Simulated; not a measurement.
# MoWSe4: a trial structure relaxed, part 3 of 4

Where does this trial cell of MoWSe4 go when cell and atoms are let free?

DFT PBE, scalar-relativistic, plane waves, PAW. The steps go on from the part before.

### Step 4. Full relaxation

The end of the coarse run is made exact in the group found at a tolerance of 0.06 Å and reduced to its primitive cell.

The input, input.yaml:

```yaml
crystal:
  lattice:
    - [0.0, 3.8244496283, 3.8244496283]
    - [3.8244496283, 0.0, 3.8244496283]
    - [3.8244496283, 3.8244496283, 0.0]
  atoms:
    - { symbol: Mo, position: [0.5, 0.5, 0.5], spin: 1.54 }
    - { symbol: W, position: [0.25, 0.25, 0.25], spin: -1.19 }
    - { symbol: Se, position: [0.8750435096, 0.3748694713, 0.8750435096] }
    - { symbol: Se, position: [0.8750435096, 0.8750435096, 0.8750435096] }
    - { symbol: Se, position: [0.3748694713, 0.8750435096, 0.8750435096] }
    - { symbol: Se, position: [0.8750435096, 0.8750435096, 0.3748694713] }
basis:
  ecutwfc: 420
kpoints:
  mp_grid: { grid: [8, 8, 8] }
hamiltonian:
  xc: pbe
scf:
  occupations: { method: gaussian, width: 0.1 }
output:
  forces: true
  stress: true
  eigenvalues: true
  populations: true
magnetization:
  spin_polarized: true
relax:
  adjacent_minimum: "off"
  f_tol: 0.01
  max_steps: 80
  cell: { stress_tol: 0.05 }
```

Launch:

```
> dft run input.yaml --threads 1 --pin off --max-ram 2560MiB --backend cpu --events-out ev --progress --plain --runs-dir out
```

Output:

```text
Warning: RAYON_NUM_THREADS=1 ignored (pool sized by the plan → 1); use --threads N
Engine: dft, aarch64-unknown-linux-gnu
Pseudopotentials: kind: paw
Pseudopotential: Mo, paw, valence charge 14, recommended cutoff 420 eV (normal), Mo.paw
Pseudopotential: W, paw, valence charge 14, recommended cutoff 420 eV (normal), W.paw
Pseudopotential: Se, paw, valence charge 16, recommended cutoff 420 eV (normal), Se.paw
Functional definition: PBE
  parameter kappa = 0.804
  parameter beta = 0.06672455060314922
  exchange = pbe_x(kappa = kappa, mu = beta*pi^2/3)
  correlation = pbe_c(beta = beta)
Crystal: 6 atoms, lattice volume = 111.876 Å³
Basis set: ecut = 420 eV, 2133 PW (Γ), exchange–correlation on 80×80×80 points (8 copies of the dense FFT grid, shifted against one another)
Bands: 57, of which v1, the nominal top of the filled ones, is band 46 counted from 1 (45 counted from 0)
Symmetry: 24 space group operations
Space group: F-43m (ITA 216), of the structure as read, at distance tolerance 4.8e-5 Å
Magnetic group: BNS 216.74 (UNI 1576), of the structure as read, at distance tolerance 4.8e-5 Å
k-points: 29 of 512 (time reversal used)
Non-local potential: Mo, projectors of the file, l = 0: 3, l = 1: 2, l = 2: 2, l = 3: 1
Non-local potential: W, projectors of the file, l = 0: 3, l = 1: 2, l = 2: 2, l = 3: 1
Non-local potential: Se, projectors of the file, l = 0: 2, l = 1: 2, l = 2: 3, l = 3: 1
PAW form: soft (Blöchl's): semilocal exchange-correlation on the pseudo side does not see the compensation charge
PAW one-centre angular grid: Mo, 590 points (default); XC on 64 Gauss nodes
PAW one-centre angular grid: W, 590 points (default); XC on 64 Gauss nodes
PAW one-centre angular grid: Se, 590 points (default); XC on 64 Gauss nodes
Initial density: superposition of atomic densities (chi_scale 0.1, normalization cell)
Starting moments: Σ|m| = 2.73 μB on 2 of 6 sites
Initial wavefunctions: pseudopotential atomic-orbital guess
Functional: x = pbe(κ = 0.804, μ = 0.2195149727645171), c = pbe(β = 0.06672455060314922)
iter 1 solved again at ethr=1.87e-3 eV; its pass at ethr=3.10e-3 eV (dr2=1.72e0 eV) is discarded
SCF iter   1: F=—  HF=-37207.963098 eV  |F-HF|=—  |Δ(HF+E_count)|=         —  Δρ=1.63e-2 (↑1.63e-2 ↓1.60e-2)  dr2=1.72e0  dr2_m=6.72e-3  M=0.330 μB ∫|m|=2.540 μB  β_m=0.30  ethr=1.87e-3  ⟨swp⟩=1.0  Hψ=17322  notcnv=0
Mixer restart at iter 1: flushing history
preconditioner: auto → Kerker (q_TF=auto, 2.641 Å⁻¹)  [metal: Δε(μ)=0.010 eV  Ē_g=7.764 eV  σ=0.100 eV  W_gap=0.06  n_scr=26 (ndim 8)  ℏωp=21.1 eV  f_vac=0.000  D(μ)=5.83/eV (n_scr^D=58)]
spin=Collinear: Kerker preconditioning applied to the charge; magnetization (m = ρ↑ − ρ↓) channel mixes plain (no charge-response kernel on spin).
SCF iter   2: F=—  HF=-37207.870938 eV  |F-HF|=—  |Δ(HF+E_count)|=   9.22e-2  Δρ=1.23e-2 (↑1.16e-2 ↓1.23e-2)  dr2=9.63e-1  dr2_m=4.06e-3  M=0.340 μB ∫|m|=2.560 μB  β_m=0.65  ethr=1.87e-3  ⟨swp⟩=2.0  Hψ=3928  notcnv=0
SCF iter   3: F=—  HF=-37207.701644 eV  |F-HF|=—  |Δ(HF+E_count)|=   1.69e-1  Δρ=3.71e-3 (↑3.71e-3 ↓2.47e-3)  dr2=5.38e-2  dr2_m=2.35e-3  M=0.402 μB ∫|m|=2.653 μB  β_m=0.82  ethr=1.05e-3  ⟨swp⟩=2.2  Hψ=5506  notcnv=0  defer=3
SCF iter   4: F=—  HF=-37207.744063 eV  |F-HF|=—  |Δ(HF+E_count)|=         —  Δρ=5.87e-3 (↑5.87e-3 ↓4.47e-3)  dr2=1.29e-2  dr2_m=2.67e-2  M=0.581 μB ∫|m|=3.078 μB  β_m=0.82  ethr=5.85e-5  ⟨swp⟩=2.0  Hψ=6221  notcnv=0  defer=45
Mixer restart at iter 4: flushing history
SCF iter   5: F=—  HF=-37207.742242 eV  |F-HF|=—  |Δ(HF+E_count)|=   1.82e-3  Δρ=3.33e-3 (↑3.33e-3 ↓3.00e-3)  dr2=1.16e-3  dr2_m=1.02e-2  M=0.609 μB ∫|m|=3.297 μB  β_m=0.91  ethr=1.40e-5  ⟨swp⟩=2.2  Hψ=4603  notcnv=0  defer=55
SCF iter   6: F=—  HF=-37207.745223 eV  |F-HF|=—  |Δ(HF+E_count)|=   2.98e-3  Δρ=1.51e-3 (↑6.56e-4 ↓1.51e-3)  dr2=2.94e-3  dr2_m=1.16e-3  M=0.609 μB ∫|m|=3.599 μB  β_m=0.96  ethr=1.26e-6  ⟨swp⟩=2.0  Hψ=6022  notcnv=0  defer=78
SCF iter   7: F=—  HF=-37207.745054 eV  |F-HF|=—  |Δ(HF+E_count)|=   1.69e-4  Δρ=9.40e-4 (↑9.40e-4 ↓5.05e-4)  dr2=6.58e-4  dr2_m=4.93e-4  M=0.599 μB ∫|m|=3.682 μB  β_m=0.98  ethr=1.26e-6  ⟨swp⟩=2.0  Hψ=5953  notcnv=0  defer=74
SCF iter   8: F=—  HF=-37207.745429 eV  |F-HF|=—  |Δ(HF+E_count)|=   3.75e-4  Δρ=4.09e-4 (↑4.09e-4 ↓2.10e-4)  dr2=1.08e-3  dr2_m=1.50e-5  M=0.593 μB ∫|m|=3.762 μB  β_m=0.94  ethr=7.16e-7  ⟨swp⟩=2.0  Hψ=5957  notcnv=0  defer=79
SCF iter   9: F=—  HF=-37207.745592 eV  |F-HF|=—  |Δ(HF+E_count)|=   1.62e-4  Δρ=1.66e-4 (↑1.66e-4 ↓1.11e-4)  dr2=1.74e-4  dr2_m=5.43e-6  M=0.592 μB ∫|m|=3.769 μB  β_m=0.97  ethr=7.16e-7  ⟨swp⟩=3.0  Hψ=6081  notcnv=0  defer=83
SCF iter  10: F=—  HF=-37207.745597 eV  |F-HF|=—  |Δ(HF+E_count)|=   5.53e-6  Δρ=7.72e-5 (↑7.72e-5 ↓4.33e-5)  dr2=7.71e-6  dr2_m=3.33e-6  M=0.587 μB ∫|m|=3.773 μB  β_m=0.99  ethr=1.89e-7  ⟨swp⟩=2.0  Hψ=3750  notcnv=0  defer=83
SCF iter  11: F=—  HF=-37207.745597 eV  |F-HF|=—  |Δ(HF+E_count)|=   3.86e-7  Δρ=1.55e-5 (↑1.54e-5 ↓1.55e-5)  dr2=1.42e-6  dr2_m=9.16e-8  M=0.586 μB ∫|m|=3.779 μB  β_m=0.99  ethr=8.38e-9  ⟨swp⟩=2.0  Hψ=5030  notcnv=0  defer=83
SCF iter  12: F=—  HF=-37207.745597 eV  |F-HF|=—  |Δ(HF+E_count)|=   2.12e-7  Δρ=4.93e-6 (↑4.93e-6 ↓3.76e-6)  dr2=2.04e-7  dr2_m=9.36e-10  M=0.586 μB ∫|m|=3.778 μB  β_m=1.00  ethr=1.54e-9  ⟨swp⟩=2.0  Hψ=4356  notcnv=0  defer=83
SCF iter  13: F=—  HF=-37207.745597 eV  |F-HF|=—  |Δ(HF+E_count)|=   2.57e-8  Δρ=2.94e-6 (↑1.98e-6 ↓2.94e-6)  dr2=5.01e-8  dr2_m=2.62e-9  M=0.586 μB ∫|m|=3.778 μB  β_m=1.00  ethr=2.22e-10  ⟨swp⟩=2.0  Hψ=3663  notcnv=0  defer=83
SCF iter  14: F=-37207.745597 eV  HF=-37207.745597 eV  |F-HF|=8.73e-9  |Δ(HF+E_count)|=   3.03e-9  Δρ=8.83e-7 (↑8.83e-7 ↓7.64e-7)  dr2=9.44e-9  dr2_m=2.67e-11  M=0.586 μB ∫|m|=3.778 μB  ethr=5.45e-11  ⟨swp⟩=6.4  Hψ=11441  notcnv=0
SCF 1 converged in 14 iterations: F = -37207.745597 eV  dr2 = 9.44e-9
relax step   1: F+E_penalty+E_count = -37207.74559703 eV  Δ(F+E_penalty+E_count) = +0.000e0 eV  max|allowed force component| = 3.110e-2 eV/Å  Δτ_max = 0.0000 Å  P = +1.285 GPa  Ω = 111.876 Å³  (14 SCF iters, dr2 threshold 1.00e-7 eV, accepted)
[... 20 lines left out ...]
relax step   2: F+E_penalty+E_count = -37207.75386319 eV  Δ(F+E_penalty+E_count) = -8.266e-3 eV  max|allowed force component| = 1.376e-2 eV/Å  Δτ_max = 0.0030 Å  P = -0.083 GPa  Ω = 114.181 Å³  energy of the carried Pulay correction = -3.215e-4 eV  (11 SCF iters, dr2 threshold 6.00e-7 eV, accepted)
[... 14 lines left out ...]
relax step   3: F+E_penalty+E_count = -37207.75396590 eV  Δ(F+E_penalty+E_count) = -1.027e-4 eV  max|allowed force component| = 2.058e-3 eV/Å  Δτ_max = 0.0011 Å  P = -0.007 GPa  Ω = 114.045 Å³  energy of the carried Pulay correction = -3.026e-4 eV  (9 SCF iters, dr2 threshold 1.73e-8 eV, accepted)
[... 15 lines left out ...]
relax step   4: F+E_penalty+E_count = -37207.75425269 eV  Δ(F+E_penalty+E_count) = -2.868e-4 eV  max|allowed force component| = 2.058e-3 eV/Å  Δτ_max = 0.0000 Å  P = -0.008 GPa  Ω = 114.045 Å³  stress off target by 8.28e-3 GPa  SCF on the basis re-selected at this cell (its energy is not comparable with the rows above)  (10 SCF iters)
basis re-selected at this cell: Δ(F+E_penalty+E_count) = -2.868e-4 eV, ΔP = -0.001 GPa vs the last step (what re-selecting the basis moved, of the pressure what is left beyond the Pulay correction that the steps carried, after the strain that the cell walked since its last selection, with what the two solves' SCF thresholds leave and, on support functions, any second-order correction that the steps lacked; it is no measure of the basis error at this ecutwfc). This SCF's stress stands 8.28e-3 GPa from its target on what of the cell is left free (relax.cell.stress_tol is 5.00e-2 GPa) and its largest allowed force component is 2.06e-3 eV/Å (relax.f_tol is 1.00e-2 eV/Å): within both
SCF converged after 10 iterations
Magnetization: 0.5565 μB (46.2782 up, 45.7218 down)
Absolute magnetization: 4.1849 μB (∫|ρ↑−ρ↓|, with the PAW one-centre terms)
Spin contamination: 1.4346 ħ² per cell (⟨S²⟩ above its minimum at these occupations)
Per-site moments (μB) at R_I (Å): [(2.1117148728362864, 1.3163656992892114), (-1.482835098060818, 1.3165592532388255), (-0.009765270655907177, 1.1217750263306197), (-0.009765270655907748, 1.1217750263306197), (-0.009765270655907562, 1.1217750263306197), (-0.009765270655907512, 1.1217750263306197)]
Free energy (F): -37207.754253 eV
Harris-Foulkes:  -37207.754253 eV  (|F-HF|=1.46e-11)
Internal energy: -37207.727524 eV  (E = F + TS)
E sigma→0 (E₀):  -37207.740888 eV
Entropy (-TS):   -0.026729 eV (-4.455 meV/atom)
Fermi energy:    14.831718 eV
--- Per-component energies (eV) ---
  E_band       = -1527.684915
  E_kinetic    = 1355.121579
  E_local      = -10053.877946  (includes V_loc(G=0)·N_el)
  E_nonlocal   = -2223.177930
  E_hartree    = 4826.576171
  E_xc         = -861.967450
  E_vxc        = -853.702870  (∫ρ·V_xc dr)
  E_paw        = -19415.485051  (= ΣΔE_a)
  E_vpaw       = 594.802310  (= ΣTr[D̂ρ^β])
  E_aug_tail   = -0.002386  (compensation charges beyond the density's cutoff)
  E_ewald      = -10834.914510
  E_smearing   = -0.026729  (= −TS)
  E_closure    = 0.000000  (closes the sum)
  Σ components = -37207.754253   (vs F -37207.754253, Δ=0.00e0)
--- Forces (eV/Å), atoms counted from 1 ---
  atom   1  Mo    -0.00000000    -0.00000000     0.00000000
  atom   2  W      0.00000000    -0.00000000     0.00000000
  atom   3  Se     0.00205767    -0.00205767     0.00205767
  atom   4  Se    -0.00205767    -0.00205767    -0.00205767
  atom   5  Se    -0.00205767     0.00205767     0.00205767
  atom   6  Se     0.00205767     0.00205767    -0.00205767
  max |Σ_I F_I| component: 3.04e-17 eV/Å
--- Stress (GPa, compression-positive) ---
       -0.008283       0.000000       0.000000
        0.000000      -0.008283       0.000000
        0.000000      -0.000000      -0.008283
  P = ⅓ Tr σ = -0.0083 GPa (-0.083 kbar)
--- Band table (eV; the first three rows and the last of 58) ---
  k-point 0 ↑: bands = ["-59.3739", "-46.9065", "-34.4226", "-34.4068", "-34.4068", "-34.4068", "-34.4026", "-34.4026", "-34.3797", "-34.3797", "-34.3797", "-34.3658", "-34.3658", "-34.3658", "-34.3540", "-34.3540", "-34.3540", "-34.3484", "-34.3484", "-34.3422", "-34.3422", "-34.3422", "-23.4302", "-23.4302", "-23.4302", "-21.0415", "-21.0415", "-21.0415", "-2.6892", "1.9742", "1.9742", "1.9742", "5.3589", "7.8728", "7.8728", "7.8728", "8.9770", "8.9770", "12.2135", "13.5729", "13.5729", "13.5729", "14.8177", "14.8177", "15.9847", "15.9847", "15.9847", "16.0730", "16.0730", "16.0730", "16.5966", "16.5966", "17.0669", "17.0669", "17.0669", "17.8837", "17.8837"]
[... 3 lines left out ...]
--- Relaxed structure (3 steps of the walk, 3 accepted, 1 SCFs on fresh bases) ---
  F+E_penalty+E_count = -37207.75425269 eV   max|allowed force component| = 2.058e-3 eV/Å   (the final SCF, on the basis selected at the relaxed cell)
  cell:  # Å, volume = 114.0445 Å³
    - [-1.2338761838408727e-32, 3.8490020555983873, 3.8490020555983873]
    - [3.8490020555983873, -8.81499361690937e-33, 3.8490020555983873]
    - [3.8490020555983873, 3.8490020555983873, -1.279734532136933e-32]
  atoms:
    - { symbol: Mo, position: [0.5, 0.5, 0.5] }
    - { symbol: W, position: [0.24999999999999997, 0.24999999999999997, 0.24999999999999997] }
    - { symbol: Se, position: [0.8748989197445648, 0.3753032407663056, 0.8748989197445648] }
    - { symbol: Se, position: [0.8748989197445648, 0.8748989197445648, 0.8748989197445648] }
    - { symbol: Se, position: [0.3753032407663056, 0.8748989197445648, 0.8748989197445648] }
    - { symbol: Se, position: [0.8748989197445648, 0.8748989197445648, 0.3753032407663056] }
--- Löwdin populations: 6 sites ---
  site symbol       q [e]    m [muB]
     0     Mo     13.9014     2.4221
     1      W     13.7729    -1.8163
     2     Se     15.9307    -0.0082
     3     Se     15.9307    -0.0082
     4     Se     15.9307    -0.0082
     5     Se     15.9307    -0.0082
  spilling = 0.006552 (of n_electrons = 92.000000)
```

It took 3.9 min on 1 thread of Arm Neoverse V2, shared host; peak memory 0.58 GiB.

Step by step:

| step | E - E(step 1) (eV/cell) | largest force component (eV/Å) | pressure (GPa) | volume (Å³) |
| --- | --- | --- | --- | --- |
| 1 | 0.0000 | 0.0311 | 1.28 | 111.88 |
| 2 | -0.0083 | 0.0138 | -0.08 | 114.18 |
| 3 | -0.0084 | 0.0021 | -0.01 | 114.04 |
| 4 | -0.0087 | 0.0021 | -0.01 | 114.04 |

Step 1 is the start. Step 4 repeats the geometry before it on a plane-wave basis chosen anew for that cell, so its energy need not be comparable with the rows above.

Lengths and angles in the start's conventional setting:

|  | before | after | change |
| --- | --- | --- | --- |
| a (Å) | 7.649 | 7.698 | +0.6 % |
| b (Å) | 7.649 | 7.698 | +0.6 % |
| c (Å) | 7.649 | 7.698 | +0.6 % |
| volume (Å³/atom) | 18.65 | 19.01 | +1.9 % |
| shortest distance (Å) | 2.703 | 2.719 | +0.6 % |
| space group (0.01 Å) | F-43m | F-43m | same |

Forces and stress were held to the start's 24 operations: a distortion of lower symmetry was not tested.

Site by site:

```csv
atom,moment in the atom's sphere (μB),Löwdin electrons
Mo1,2.11,13.90
W2,-1.48,13.77
Se3,-0.01,15.93
Se4,-0.01,15.93
Se5,-0.01,15.93
Se6,-0.01,15.93
```

The Löwdin counts miss 0.60 of the 92 electrons, which the atomic orbitals do not span, so they are no charges.

(Part 3 of 4 ends here.)
